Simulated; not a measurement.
# B3LYP/6-31G(d) (Cartesian functions) run of GeN2H4 (SMILES [NH2][Ge][NH2])

Aim: the vertical ionisation energy of GeN2H4 at B3LYP/6-31G* (Cartesian functions), from 2 runs. 

The results are computed with an electronic-structure code.

43 further runs of the same task are left out: 43 set aside as unsound or not needed. Runs told in other sessions of the task aren't counted.

### Step 1. The system as given

GeN2H4 has 7 atoms, charge 0, and is taken as a singlet. SMILES: `[NH2][Ge][NH2]`. Geometry: relaxed at PBE0-D4/def2-TZVP. This is one conformer, not always the lowest.

Bond lengths: N1–Ge2 1.827 Å, Ge2–N3 1.827 Å, N1–H4 1.006 Å, N1–H5 1.008 Å, N3–H6 1.008 Å, N3–H7 1.006 Å. Angles: N1–Ge2–N3 97.3°, Ge2–N1–H4 120.9°, Ge2–N1–H5 126.9°, Ge2–N3–H6 126.9°, Ge2–N3–H7 120.9°, H4–N1–H5 112.3°, H6–N3–H7 112.3°.

### Step 2. The energy at B3LYP/6-31G(d) (Cartesian functions)

File molecule.yaml:

```yaml
crystal:
  periodic: [false, false, false]
  atoms:
    - {symbol: "N", position_ang: [-1.179700, 0.092100, -0.683900]}
    - {symbol: Ge, position_ang: [-0.069700, -1.237600, -0.102500]}
    - {symbol: "N", position_ang: [1.194700, -0.165000, 0.665000]}
    - {symbol: H, position_ang: [-2.029900, -0.124000, -1.176400]}
    - {symbol: H, position_ang: [-1.047800, 1.084700, -0.566600]}
    - {symbol: H, position_ang: [1.191600, 0.842500, 0.702200]}
    - {symbol: H, position_ang: [2.002000, -0.560700, 1.116500]}
basis:
  gaussian: {orbitals: "6-31G*"}
hamiltonian: {xc: {name: B3LYP}}
accuracy: high
output: {orbitals: {seedname: orbitals}}
```

Command:

```sh
$ dft run molecule.yaml --threads 1 --pin off --max-ram 3480MiB --events-out events.jsonl --progress --plain --runs-dir runs
```

The program printed:

```text
Warning: RAYON_NUM_THREADS=1 ignored (pool sized by the plan → 1); use --threads N
Functional definition: B3LYP
  name "B3LYP"
  parameter a0 = 0.2
  parameter ax = 0.72
  parameter ac = 0.81
  exchange = (1 - a0 - ax)*slater_x + ax*b88_x + a0*exact_x
  correlation = (1 - ac)*vwn_rpa_c + ac*lyp_c
1514 factors; integrals over basis functions are off by at most 3.9e-9 eV
mean field evaluation 1: about -59545.1253 eV, gradient 8.0e1 eV
mean field evaluation 2: about -59517.0885 eV, gradient 1.3e2 eV
mean field evaluation 4: about -59557.3904 eV, gradient 4.7e0 eV
mean field evaluation 8: about -59557.5284 eV, gradient 5.9e-2 eV
mean field evaluation 16: about -59557.5284 eV, gradient 4.1e-6 eV
mean field -59557.52841238 eV, -2188.6987996123 hartree, gradient 2.3e-8 eV, S^2 0.000000; 0 other end points of the search recorded, 0 dependent functions left out
reference -59557.52844473 eV, -2188.6988008010 hartree; 25, 25 occupied and 48, 48 virtual orbitals, 1514 factors
Total energy: -59557.52844473 eV, -2188.6988008010 hartree
```

It took 4.5 s on 1 thread of Intel Xeon Platinum 8488C (Sapphire Rapids), shared host; peak memory 0.22 GiB.

### Step 3. The doublet cation, same level

File in.yaml:

```yaml
crystal:
  periodic: [false, false, false]
  atoms:
    - {symbol: N, position_ang: [-1.179700, 0.092100, -0.683900]}
    - {symbol: Ge, position_ang: [-0.069700, -1.237600, -0.102500]}
    - {symbol: N, position_ang: [1.194700, -0.165000, 0.665000]}
    - {symbol: H, position_ang: [-2.029900, -0.124000, -1.176400]}
    - {symbol: H, position_ang: [-1.047800, 1.084700, -0.566600]}
    - {symbol: H, position_ang: [1.191600, 0.842500, 0.702200]}
    - {symbol: H, position_ang: [2.002000, -0.560700, 1.116500]}
basis:
  gaussian: {orbitals: "6-31G*"}
total_charge: 1
hamiltonian: {xc: {name: B3LYP}}
accuracy: high
magnetization: {spin_polarized: true, initial_magnetization: 1}
output: {orbitals: {seedname: orbitals}}
```

Command:

```sh
$ dft run in.yaml --threads 1 --pin off --max-ram 3480MiB --events-out events.jsonl --progress --plain --runs-dir runs
```

The program printed, shortened:

```text
Warning: RAYON_NUM_THREADS=1 ignored (pool sized by the plan → 1); use --threads N
[... 7 set-up lines as earlier in the session ...]
1514 factors; integrals over basis functions are off by at most 3.9e-9 eV
mean field evaluation 1: about -59522.5232 eV, gradient 7.9e1 eV
mean field evaluation 2: about -59428.9426 eV, gradient 1.3e2 eV
mean field evaluation 4: about -59546.3727 eV, gradient 2.1e1 eV
mean field evaluation 8: about -59548.6636 eV, gradient 7.4e-1 eV
mean field evaluation 16: about -59548.7665 eV, gradient 1.4e-2 eV
mean field evaluation 32: about -59547.0868 eV, gradient 1.4e1 eV
mean field -59548.76845668 eV, -2188.3768771779 hartree, gradient 8.4e-8 eV, S^2 0.781920; 3 other end points of the search recorded, 0 dependent functions left out
reference -59548.76848884 eV, -2188.3768783598 hartree; 25, 24 occupied and 48, 49 virtual orbitals, 1514 factors
Total energy: -59548.76848884 eV, -2188.3768783598 hartree
```

It took 21 s on 1 thread of Intel Xeon Platinum 8488C (Sapphire Rapids), shared host; peak memory 0.33 GiB.

### Step 4. Outcome

Level: B3LYP/6-31G* (Cartesian functions).

| quantity | value |
| --- | --- |
| singlet GeN2H4: total energy | -2188.69880 Eh |
| singlet GeN2H4: HOMO energy | -6.30 eV |
| singlet GeN2H4: LUMO energy | -0.52 eV |
| singlet GeN2H4: HOMO–LUMO gap | 5.78 eV |
| doublet cation: total energy | -2188.37688 Eh |
| doublet cation: HOMO energy (highest over α and β) | -12.74 eV |
| doublet cation: LUMO energy (lowest over α and β) | -11.23 eV |
| doublet cation: ⟨S²⟩ | 0.782 |
| vertical ionisation energy (to the doublet cation) | 8.760 eV |

In words: The vertical ionisation energy comes to 8.76 eV (845 kJ/mol). The negative HOMO energy of the first species, 6.30 eV, lies 2.46 eV below that difference.
